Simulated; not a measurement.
**BRu3: a trial structure relaxed**

Where does BRu3 go from the start given, BiF3 (D0_3) type (Fm-3m, No. 225)?

Method: DFT PBE, scalar-relativistic, plane waves, PAW.

### 1 The system as given

Symmetry: Fm-3m, No. 225, cubic system. Conventional cell: a = 5.919 Å, b = 5.919 Å, c = 5.919 Å, α = 90.00°, β = 90.00°, γ = 90.00°. B (site symmetry m-3m) has 8 Ru at 2.56 Å as nearest neighbours. Ru (site symmetry m-3m) is surrounded by 8 Ru at 2.56 Å. Around Ru (site symmetry -43m) lie 4 B at 2.56 Å and 4 Ru at 2.56 Å.

Coordinates:

```cif
data_structure
_symmetry_space_group_name_H-M 'Fm-3m'
_symmetry_Int_Tables_number 225
_cell_length_a 5.9189
_cell_length_b 5.9189
_cell_length_c 5.9189
_cell_angle_alpha 90.000
_cell_angle_beta 90.000
_cell_angle_gamma 90.000
_cell_volume 207.36
loop_
_atom_site_label
_atom_site_type_symbol
_atom_site_symmetry_multiplicity
_atom_site_Wyckoff_symbol
_atom_site_fract_x
_atom_site_fract_y
_atom_site_fract_z
_atom_site_occupancy
B1 B 4 a 0.00000 0.00000 0.00000 1
Ru1 Ru 4 b 0.50000 0.00000 0.00000 1
Ru2 Ru 8 c 0.25000 0.75000 0.75000 1
```

### 2 A first look at the start

input.yaml

```yaml
crystal:
  lattice:
    - [0.0, 2.9594525835, 2.9594525835]
    - [2.9594525835, 0.0, 2.9594525835]
    - [2.9594525835, 2.9594525835, 0.0]
  atoms:
    - { symbol: B, position: [0.0, 0.0, 0.0] }
    - { symbol: Ru, position: [0.5, 0.5, 0.5] }
    - { symbol: Ru, position: [0.25, 0.25, 0.25] }
    - { symbol: Ru, position: [0.75, 0.75, 0.75] }
basis:
  ecutwfc: 420
kpoints:
  mp_grid: { grid: [6, 6, 6] }
hamiltonian:
  xc: pbe
scf:
  occupations: { method: gaussian, width: 0.1 }
  lower_state_search: "off"
output:
  forces: true
  stress: true
  eigenvalues: true
```

Launch:

```
> dft run input.yaml --threads 1 --pin off --max-ram 2560MiB --backend cpu --events-out ev --progress --plain --runs-dir out
```

Standard output, cut to the lines that bear on the results:

```text
[...]
SCF converged after 6 iterations
Free energy (F): -17789.549334 eV
[...]
E sigma→0 (E₀):  -17789.539651 eV
Entropy (-TS):   -0.019366 eV (-4.842 meV/atom)
Fermi energy:    19.894492 eV
[...]
--- Forces (eV/Å), atoms counted from 1 ---
  atom   1  B     -0.00000000     0.00000000    -0.00000000
  atom   2  Ru     0.00000000    -0.00000000     0.00000000
  atom   3  Ru    -0.00000000    -0.00000000     0.00000000
  atom   4  Ru     0.00000000    -0.00000000    -0.00000000
[...]
--- Stress (GPa, compression-positive) ---
      -10.971674       0.000000       0.000000
        0.000000     -10.971674       0.000000
        0.000000       0.000000     -10.971674
  P = ⅓ Tr σ = -10.9717 GPa (-109.717 kbar)
--- Band table (eV; the first three rows and the last of 16) ---
[...]
```

Wall time 1.6 s (1 thread of Arm Neoverse V1, shared host); peak memory 0.3 GiB.

The probe gives pressure -11.0 GPa, largest force 0.00 eV/Å, gap on this mesh none (metal). Stress or forces are large, so a loose relaxation on a coarse mesh comes first.

### 3 Rough relaxation on the coarse mesh

Edit input.yaml of step 2 so:

```diff
@@ -23 +23,6 @@
   eigenvalues: true
+relax:
+  adjacent_minimum: "off"
+  f_tol: 0.04
+  max_steps: 70
+  cell: { stress_tol: 0.4 }
```

Launch:

```
> dft run input.yaml --threads 1 --pin off --max-ram 2560MiB --backend cpu --events-out ev --progress --plain --runs-dir out
```

Standard output:

```text
Warning: RAYON_NUM_THREADS=1 ignored (pool sized by the plan → 1); use --threads N
Engine: dft, aarch64-unknown-linux-gnu
Pseudopotentials: kind: paw
Pseudopotential: B, paw, valence charge 3, recommended cutoff 420 eV (normal), B.paw
Pseudopotential: Ru, paw, valence charge 16, recommended cutoff 420 eV (normal), Ru.paw
Functional definition: PBE
  parameter kappa = 0.804
  parameter beta = 0.06672455060314922
  exchange = pbe_x(kappa = kappa, mu = beta*pi^2/3)
  correlation = pbe_c(beta = beta)
Crystal: 4 atoms, lattice volume = 51.840 Å³
Basis set: ecut = 420 eV, 965 PW (Γ), exchange–correlation on 60×60×60 points (8 copies of the dense FFT grid, shifted against one another)
Bands: 31, of which v1, the nominal top of the filled ones, is band 26 counted from 1 (25 counted from 0)
Symmetry: 48 space group operations
Space group: Fm-3m (ITA 225), of the structure as read, at distance tolerance 3.7e-5 Å
k-points: 16 of 216
Non-local potential: B, projectors of the file, l = 0: 2, l = 1: 2, l = 2: 1
Non-local potential: Ru, projectors of the file, l = 0: 3, l = 1: 2, l = 2: 2, l = 3: 1
PAW form: soft (Blöchl's): semilocal exchange-correlation on the pseudo side does not see the compensation charge
PAW one-centre angular grid: B, 110 points (default); XC on 64 Gauss nodes
PAW one-centre angular grid: Ru, 590 points (default); XC on 64 Gauss nodes
Initial density: superposition of atomic densities (neutral atoms: chi_scale 0, normalization atom), corrected by the library's trained network
Initial wavefunctions: pseudopotential atomic-orbital guess
Functional: x = pbe(κ = 0.804, μ = 0.2195149727645171), c = pbe(β = 0.06672455060314922)
SCF iter   1: F=—  HF=-17789.566866 eV  |F-HF|=—  |Δ(HF+E_count)|=         —  Δρ=1.63e-2  dr2=1.68e-1  ethr=1.77e-3  ⟨swp⟩=4.9  Hψ=1733  notcnv=0
preconditioner: auto → none  [insulator: Δε(μ)=0.108 eV  Ē_g=4.994 eV  σ=0.100 eV  W_gap=0.55  n_scr=14 (ndim 8)  ℏωp=26.8 eV  f_vac=0.000  D(μ)=3.42/eV (n_scr^D=26)  ε∞_Penn≈29.8]
SCF iter   2: F=—  HF=-17789.551454 eV  |F-HF|=—  |Δ(HF+E_count)|=   1.54e-2  Δρ=6.36e-3  dr2=2.00e-2  ethr=3.30e-4  ⟨swp⟩=1.1  Hψ=626  notcnv=0
SCF iter   3: F=—  HF=-17789.549350 eV  |F-HF|=—  |Δ(HF+E_count)|=   2.10e-3  Δρ=6.61e-4  dr2=1.28e-4  ethr=3.92e-5  ⟨swp⟩=1.4  Hψ=497  notcnv=0
SCF iter   4: F=—  HF=-17789.549337 eV  |F-HF|=—  |Δ(HF+E_count)|=   1.36e-5  Δρ=7.05e-5  dr2=7.71e-7  ethr=2.51e-7  ⟨swp⟩=2.1  Hψ=855  notcnv=0
SCF iter   5: F=—  HF=-17789.549334 eV  |F-HF|=—  |Δ(HF+E_count)|=   2.46e-6  Δρ=2.20e-5  dr2=7.71e-8  ethr=1.51e-9  ⟨swp⟩=2.9  Hψ=959  notcnv=0
SCF iter   6: F=-17789.549334 eV  HF=-17789.549334 eV  |F-HF|=6.50e-9  |Δ(HF+E_count)|=   8.34e-8  Δρ=4.90e-6  dr2=9.62e-9  ethr=1.51e-10  ⟨swp⟩=3.6  Hψ=1948  notcnv=0
SCF 1 converged in 6 iterations: F = -17789.549334 eV  dr2 = 9.62e-9
relax step   1: F+E_penalty+E_count = -17789.54933441 eV  Δ(F+E_penalty+E_count) = +0.000e0 eV  max|allowed force component| = 2.024e-18 eV/Å  Δτ_max = 0.0000 Å  P = -10.972 GPa  Ω = 51.840 Å³  (6 SCF iters, dr2 threshold 1.00e-7 eV, accepted)
Crystal: 4 atoms, lattice volume = 47.695 Å³
Basis set: ecut = 420 eV, 941 PW (Γ), exchange–correlation on 60×60×60 points (8 copies of the dense FFT grid, shifted against one another)
Initial density: handed on by an earlier stage of this run
Initial wavefunctions: those handed on with the density
iter 1 solved again at ethr=1.86e-4 eV; its pass at ethr=3.10e-3 eV (dr2=9.51e-2 eV) is discarded
SCF iter   1: F=—  HF=-17789.573097 eV  |F-HF|=—  |Δ(HF+E_count)|=         —  Δρ=1.11e-2  dr2=9.68e-2  ethr=1.86e-4  ⟨swp⟩=2.0  Hψ=2240  notcnv=0
preconditioner: auto → Kerker (q_TF=auto, 2.759 Å⁻¹)  [metal: Δε(μ)=0.082 eV  Ē_g=5.526 eV  σ=0.100 eV  W_gap=0.43  n_scr=14 (ndim 8)  ℏωp=27.9 eV  f_vac=0.000  D(μ)=3.30/eV (n_scr^D=26)]
SCF iter   2: F=—  HF=-17789.559133 eV  |F-HF|=—  |Δ(HF+E_count)|=   1.40e-2  Δρ=5.76e-3  dr2=2.65e-2  ethr=1.86e-4  ⟨swp⟩=1.2  Hψ=500  notcnv=0
SCF iter   3: F=—  HF=-17789.553946 eV  |F-HF|=—  |Δ(HF+E_count)|=   5.19e-3  Δρ=7.66e-4  dr2=2.91e-4  ethr=5.19e-5  ⟨swp⟩=2.0  Hψ=657  notcnv=0
SCF iter   4: F=—  HF=-17789.553893 eV  |F-HF|=—  |Δ(HF+E_count)|=   5.30e-5  Δρ=1.06e-4  dr2=3.36e-6  ethr=5.71e-7  ⟨swp⟩=2.2  Hψ=742  notcnv=0
iter 5 did not close the SCF: its close was put off for the readings that it lacked (scf_convergence_deferred on its scf_iter line)
SCF iter   5: F=-17789.553893 eV  HF=-17789.553893 eV  |F-HF|=1.24e-8  |Δ(HF+E_count)|=   8.34e-7  Δρ=2.19e-5  dr2=1.23e-7  ethr=6.59e-9  ⟨swp⟩=2.6  Hψ=827  notcnv=0
SCF iter   6: F=-17789.553893 eV  HF=-17789.553894 eV  |F-HF|=4.07e-9  |Δ(HF+E_count)|=   1.95e-8  Δρ=4.19e-6  dr2=7.34e-9  ethr=2.41e-10  ⟨swp⟩=1.8  Hψ=1494  notcnv=0
SCF 2 converged in 6 iterations: F = -17789.553893 eV  dr2 = 7.34e-9
relax step   2: F+E_penalty+E_count = -17789.55389350 eV  Δ(F+E_penalty+E_count) = -4.559e-3 eV  max|allowed force component| = 5.493e-18 eV/Å  Δτ_max = 0.0000 Å  P = +12.700 GPa  Ω = 47.695 Å³  energy of the carried Pulay correction = +2.676e-3 eV  (6 SCF iters, dr2 threshold 4.00e-7 eV, accepted)
Crystal: 4 atoms, lattice volume = 49.833 Å³
iter 1 solved again at ethr=6.12e-5 eV; its pass at ethr=3.10e-3 eV (dr2=3.12e-2 eV) is discarded
SCF iter   1: F=—  HF=-17789.633454 eV  |F-HF|=—  |Δ(HF+E_count)|=         —  Δρ=6.04e-3  dr2=3.13e-2  ethr=6.12e-5  ⟨swp⟩=2.0  Hψ=2193  notcnv=0
preconditioner: auto → Kerker (q_TF=auto, 2.739 Å⁻¹)  [metal: Δε(μ)=0.117 eV  Ē_g=5.238 eV  σ=0.100 eV  W_gap=0.48  n_scr=14 (ndim 8)  ℏωp=27.3 eV  f_vac=0.000  D(μ)=3.94/eV (n_scr^D=58)]
SCF iter   2: F=—  HF=-17789.629107 eV  |F-HF|=—  |Δ(HF+E_count)|=   4.35e-3  Δρ=3.14e-3  dr2=8.63e-3  ethr=6.12e-5  ⟨swp⟩=1.2  Hψ=499  notcnv=0
SCF iter   3: F=—  HF=-17789.627465 eV  |F-HF|=—  |Δ(HF+E_count)|=   1.64e-3  Δρ=3.95e-4  dr2=7.53e-5  ethr=1.69e-5  ⟨swp⟩=2.0  Hψ=658  notcnv=0
SCF iter   4: F=—  HF=-17789.627456 eV  |F-HF|=—  |Δ(HF+E_count)|=   9.51e-6  Δρ=6.13e-5  dr2=1.37e-6  ethr=1.48e-7  ⟨swp⟩=2.1  Hψ=705  notcnv=0
iter 5 did not close the SCF: its close was put off for the readings that it lacked (scf_convergence_deferred on its scf_iter line)
SCF iter   5: F=-17789.627456 eV  HF=-17789.627456 eV  |F-HF|=6.70e-9  |Δ(HF+E_count)|=   2.29e-7  Δρ=1.27e-5  dr2=5.08e-8  ethr=2.69e-9  ⟨swp⟩=2.1  Hψ=728  notcnv=0
SCF iter   6: F=-17789.627456 eV  HF=-17789.627456 eV  |F-HF|=8.15e-10  |Δ(HF+E_count)|=   5.43e-9  Δρ=2.43e-6  dr2=2.21e-9  ethr=9.95e-11  ⟨swp⟩=1.2  Hψ=1495  notcnv=0
SCF 3 converged in 6 iterations: F = -17789.627456 eV  dr2 = 2.21e-9
relax step   3: F+E_penalty+E_count = -17789.62745599 eV  Δ(F+E_penalty+E_count) = -7.356e-2 eV  max|allowed force component| = 9.830e-18 eV/Å  Δτ_max = 0.0000 Å  P = -0.908 GPa  Ω = 49.833 Å³  energy of the carried Pulay correction = +1.268e-3 eV  (6 SCF iters, dr2 threshold 4.00e-7 eV, accepted)
Crystal: 4 atoms, lattice volume = 49.673 Å³
iter 1 solved again at ethr=3.20e-7 eV; its pass at ethr=3.10e-3 eV (dr2=1.63e-4 eV) is discarded
SCF iter   1: F=—  HF=-17789.628042 eV  |F-HF|=—  |Δ(HF+E_count)|=         —  Δρ=4.37e-4  dr2=1.61e-4  ethr=3.20e-7  ⟨swp⟩=2.2  Hψ=2043  notcnv=0
preconditioner: auto → Kerker (q_TF=auto, 2.740 Å⁻¹)  [metal: Δε(μ)=0.059 eV  Ē_g=5.258 eV  σ=0.100 eV  W_gap=0.31  n_scr=14 (ndim 8)  ℏωp=27.4 eV  f_vac=0.000  D(μ)=3.67/eV (n_scr^D=50)]
SCF iter   2: F=—  HF=-17789.628022 eV  |F-HF|=—  |Δ(HF+E_count)|=   1.96e-5  Δρ=2.23e-4  dr2=4.23e-5  ethr=3.15e-7  ⟨swp⟩=1.2  Hψ=499  notcnv=0
SCF iter   3: F=—  HF=-17789.628014 eV  |F-HF|=—  |Δ(HF+E_count)|=   8.28e-6  Δρ=2.97e-5  dr2=5.67e-7  ethr=8.29e-8  ⟨swp⟩=2.0  Hψ=660  notcnv=0
iter 4 did not close the SCF: its close was put off for the readings that it lacked (scf_convergence_deferred on its scf_iter line)
SCF iter   4: F=-17789.628014 eV  HF=-17789.628014 eV  |F-HF|=8.33e-10  |Δ(HF+E_count)|=   1.22e-7  Δρ=4.73e-6  dr2=5.49e-9  ethr=1.11e-9  ⟨swp⟩=2.0  Hψ=656  notcnv=0
iter 5 did not close the SCF: its close was put off for the readings that it lacked (scf_convergence_deferred on its scf_iter line)
SCF iter   5: F=-17789.628014 eV  HF=-17789.628014 eV  |F-HF|=4.00e-11  |Δ(HF+E_count)|=   1.67e-9  Δρ=9.32e-7  dr2=2.81e-10  ethr=1.08e-11  ⟨swp⟩=2.2  Hψ=857  notcnv=0
SCF iter   6: F=-17789.628014 eV  HF=-17789.628014 eV  |F-HF|=1.09e-11  |Δ(HF+E_count)|=  1.09e-11  Δρ=2.01e-7  dr2=1.82e-11  ethr=1.00e-12  ⟨swp⟩=1.0  Hψ=1265  notcnv=0
SCF 4 converged in 6 iterations: F = -17789.628014 eV  dr2 = 1.82e-11
relax step   4: F+E_penalty+E_count = -17789.62801361 eV  Δ(F+E_penalty+E_count) = -5.576e-4 eV  max|allowed force component| = 1.344e-17 eV/Å  Δτ_max = 0.0000 Å  P = -0.005 GPa  Ω = 49.673 Å³  energy of the carried Pulay correction = +1.371e-3 eV  (6 SCF iters, dr2 threshold 4.00e-7 eV, accepted)
Initial wavefunctions: pseudopotential atomic-orbital guess (no wavefunctions were taken with the density)
iter 1 solved again at ethr=3.09e-8 eV; its pass at ethr=3.10e-3 eV (dr2=1.58e-5 eV) is discarded
SCF iter   1: F=—  HF=-17789.626676 eV  |F-HF|=—  |Δ(HF+E_count)|=         —  Δρ=1.32e-4  dr2=1.45e-6  ethr=3.09e-8  ⟨swp⟩=3.0  Hψ=3228  notcnv=0
preconditioner: auto → Kerker (q_TF=auto, 2.740 Å⁻¹)  [metal: Δε(μ)=0.057 eV  Ē_g=5.258 eV  σ=0.100 eV  W_gap=0.30  n_scr=14 (ndim 8)  ℏωp=27.4 eV  f_vac=0.000  D(μ)=3.68/eV (n_scr^D=50)]
SCF iter   2: F=—  HF=-17789.626685 eV  |F-HF|=—  |Δ(HF+E_count)|=   8.34e-6  Δρ=6.90e-5  dr2=3.52e-7  ethr=2.85e-9  ⟨swp⟩=2.0  Hψ=896  notcnv=0
SCF iter   3: F=—  HF=-17789.626685 eV  |F-HF|=—  |Δ(HF+E_count)|=   2.57e-7  Δρ=5.73e-6  dr2=5.30e-9  ethr=6.90e-10  ⟨swp⟩=2.1  Hψ=900  notcnv=0
iter 4 did not close the SCF: its close was put off for the readings that it lacked (scf_convergence_deferred on its scf_iter line)
SCF iter   4: F=-17789.626685 eV  HF=-17789.626685 eV  |F-HF|=1.82e-11  |Δ(HF+E_count)|=   2.15e-9  Δρ=3.83e-7  dr2=5.42e-11  ethr=1.04e-11  ⟨swp⟩=2.0  Hψ=693  notcnv=0
iter 5 did not close the SCF: its close was put off for the readings that it lacked (scf_convergence_deferred on its scf_iter line)
SCF iter   5: F=-17789.626685 eV  HF=-17789.626685 eV  |F-HF|=0.00e0  |Δ(HF+E_count)|=  7.28e-12  Δρ=1.03e-7  dr2=3.27e-12  ethr=1.00e-12  ⟨swp⟩=1.8  Hψ=512  notcnv=0
iter 6 did not close the SCF: its close was put off for the readings that it lacked (scf_convergence_deferred on its scf_iter line)
SCF iter   6: F=-17789.626685 eV  HF=-17789.626685 eV  |F-HF|=3.64e-12  |Δ(HF+E_count)|=  3.64e-12  Δρ=1.90e-8  dr2=4.61e-14  ethr=1.00e-12  ⟨swp⟩=1.0  Hψ=496  notcnv=0
iter 7 did not close the SCF: its close was put off for the readings that it lacked (scf_convergence_deferred on its scf_iter line)
SCF iter   7: F=-17789.626685 eV  HF=-17789.626685 eV  |F-HF|=0.00e0  |Δ(HF+E_count)|=  3.64e-12  Δρ=7.13e-9  dr2=1.36e-14  ethr=1.00e-12  ⟨swp⟩=1.0  Hψ=496  notcnv=0
SCF iter   8: F=-17789.626685 eV  HF=-17789.626685 eV  |F-HF|=0.00e0  |Δ(HF+E_count)|=    0.00e0  Δρ=1.13e-9  dr2=8.28e-16  ethr=1.00e-12  ⟨swp⟩=2.0  Hψ=1088  notcnv=0
SCF 5 converged in 8 iterations: F = -17789.626685 eV  dr2 = 8.28e-16
relax step   5: F+E_penalty+E_count = -17789.62668489 eV  Δ(F+E_penalty+E_count) = +1.329e-3 eV  max|allowed force component| = 1.070e-17 eV/Å  Δτ_max = 0.0000 Å  P = +0.008 GPa  Ω = 49.673 Å³  stress off target by 7.74e-3 GPa  SCF on the basis re-selected at this cell (its energy is not comparable with the rows above)  (8 SCF iters)
basis re-selected at this cell: Δ(F+E_penalty+E_count) = +1.329e-3 eV, ΔP = +0.013 GPa vs the last step (what re-selecting the basis moved, of the pressure what is left beyond the Pulay correction that the steps carried, after the strain that the cell walked since its last selection, with what the two solves' SCF thresholds leave and, on support functions, any second-order correction that the steps lacked; it is no measure of the basis error at this ecutwfc). This SCF's stress stands 7.74e-3 GPa from its target on what of the cell is left free (relax.cell.stress_tol is 4.00e-1 GPa) and its largest allowed force component is 1.07e-17 eV/Å (relax.f_tol is 4.00e-2 eV/Å): within both
SCF converged after 8 iterations
Free energy (F): -17789.626685 eV
Harris-Foulkes:  -17789.626685 eV  (|F-HF|=0.00e0)
Internal energy: -17789.608271 eV  (E = F + TS)
E sigma→0 (E₀):  -17789.617478 eV
Entropy (-TS):   -0.018414 eV (-4.604 meV/atom)
Fermi energy:    20.989110 eV
--- Per-component energies (eV) ---
  E_band       = -244.425897
  E_kinetic    = 1587.127333
  E_local      = -4429.610119  (includes V_loc(G=0)·N_el)
  E_nonlocal   = 1044.977967
  E_hartree    = 1487.922023
  E_xc         = -601.734777
  E_vxc        = -753.216251  (∫ρ·V_xc dr)
  E_paw        = -10462.108412  (= ΣΔE_a)
  E_vpaw       = -669.548346  (= ΣTr[D̂ρ^β])
  E_aug_tail   = -0.000525  (compensation charges beyond the density's cutoff)
  E_ewald      = -6416.181760
  E_smearing   = -0.018414  (= −TS)
  E_closure    = 0.000000  (closes the sum)
  Σ components = -17789.626685   (vs F -17789.626685, Δ=0.00e0)
--- Forces (eV/Å), atoms counted from 1 ---
  atom   1  B      0.00000000    -0.00000000     0.00000000
  atom   2  Ru     0.00000000    -0.00000000    -0.00000000
  atom   3  Ru    -0.00000000     0.00000000     0.00000000
  atom   4  Ru     0.00000000     0.00000000    -0.00000000
  max |Σ_I F_I| component: 8.10e-18 eV/Å
--- Stress (GPa, compression-positive) ---
        0.007744       0.000000       0.000000
        0.000000       0.007744       0.000000
       -0.000000       0.000000       0.007744
  P = ⅓ Tr σ = 0.0077 GPa (0.077 kbar)
--- Band table (eV; the first three rows and the last of 16) ---
  k-point 0: bands = ["-52.2874", "-52.1137", "-51.9179", "-22.4278", "-22.4278", "-22.4278", "-22.2684", "-22.2684", "-22.2684", "-21.7224", "-21.7224", "-21.7224", "10.8620", "15.1272", "15.1272", "15.7399", "15.7399", "15.7399", "17.4031", "17.4031", "17.4031", "21.1516", "21.1516", "21.1516", "21.3083", "21.3083", "21.6769", "21.6769", "22.8265", "24.6001", "24.6001"]
  k-point 1: bands = ["-52.2695", "-52.1179", "-51.9322", "-22.4849", "-22.4715", "-22.4715", "-22.2312", "-22.2312", "-22.1690", "-21.7668", "-21.7155", "-21.7155", "11.2423", "15.0836", "15.0836", "15.4628", "16.1507", "16.1507", "17.3813", "17.3813", "17.5222", "20.0267", "20.4397", "20.4397", "21.2214", "21.2214", "21.7820", "21.7820", "23.4594", "24.8877", "24.8877"]
  k-point 2: bands = ["-52.2249", "-52.1304", "-51.9654", "-22.5308", "-22.5308", "-22.4943", "-22.1862", "-22.1862", "-22.1197", "-21.8105", "-21.7005", "-21.7005", "12.1548", "15.2664", "15.2711", "15.2711", "16.5384", "16.5384", "16.8218", "17.6878", "17.6878", "19.3628", "19.3628", "19.4118", "21.1252", "21.1252", "21.4596", "21.4596", "23.3327", "24.6696", "25.3525"]
  k-point 15: bands = ["-52.1506", "-52.1399", "-52.0313", "-22.7051", "-22.5987", "-22.3519", "-22.3062", "-22.0383", "-22.0259", "-21.8432", "-21.7118", "-21.6746", "12.6081", "15.0404", "15.1728", "16.3474", "16.7582", "16.9493", "17.3245", "17.6492", "18.0013", "18.8040", "19.7716", "19.8033", "20.0001", "20.7464", "20.8564", "21.4141", "22.1207", "22.3507", "22.6489"]
--- Relaxed structure (4 steps of the walk, 4 accepted, 1 SCFs on fresh bases) ---
  F+E_penalty+E_count = -17789.62668489 eV   max|allowed force component| = 1.070e-17 eV/Å   (the final SCF, on the basis selected at the relaxed cell)
  cell:  # Å, volume = 49.6733 Å³
    - [5.1590642042487655e-34, 2.91763516732911, 2.91763516732911]
    - [2.91763516732911, -4.2673740984920385e-34, 2.91763516732911]
    - [2.91763516732911, 2.91763516732911, -7.897826650988165e-34]
  atoms:
    - { symbol: B, position: [-6.874560910619347e-34, 5.792674368814839e-34, 4.780787694186751e-34] }
    - { symbol: Ru, position: [0.5, 0.5, 0.5] }
    - { symbol: Ru, position: [0.25, 0.25, 0.25] }
    - { symbol: Ru, position: [0.7500000000000001, 0.7500000000000001, 0.7500000000000001] }
```

Run time: 8.5 s. Hardware: 1 thread of Arm Neoverse V1, shared host; peak memory 0.32 GiB.

The steps of the relaxation:

```
step  energy from step 1 (eV/cell)  largest force component (eV/Å)  pressure (GPa)  volume (Å³)
   1                        0.0000                          0.0000          -10.97        51.84
   2                       -0.0046                          0.0000           12.70        47.69
   3                       -0.0781                          0.0000           -0.91        49.83
   4                       -0.0787                          0.0000           -0.01        49.67
   5                       -0.0774                          0.0000            0.01        49.67
```

Step 1 is the start. Step 5 repeats the geometry before it on a plane-wave basis chosen anew for that cell, so its energy need not be comparable with the rows above.

Lengths and angles in the start's conventional setting:

|  | before | after | change |
| --- | --- | --- | --- |
| a (Å) | 5.919 | 5.835 | -1.4 % |
| b (Å) | 5.919 | 5.835 | -1.4 % |
| c (Å) | 5.919 | 5.835 | -1.4 % |
| volume (Å³/atom) | 12.96 | 12.42 | -4.2 % |
| shortest distance (Å) | 2.563 | 2.527 | -1.4 % |
| space group (0.01 Å) | Fm-3m | Fm-3m | same |

Forces and stress were held to the start's 48 operations: a distortion of lower symmetry was not tested.

(Continued in part 2 of 2.)
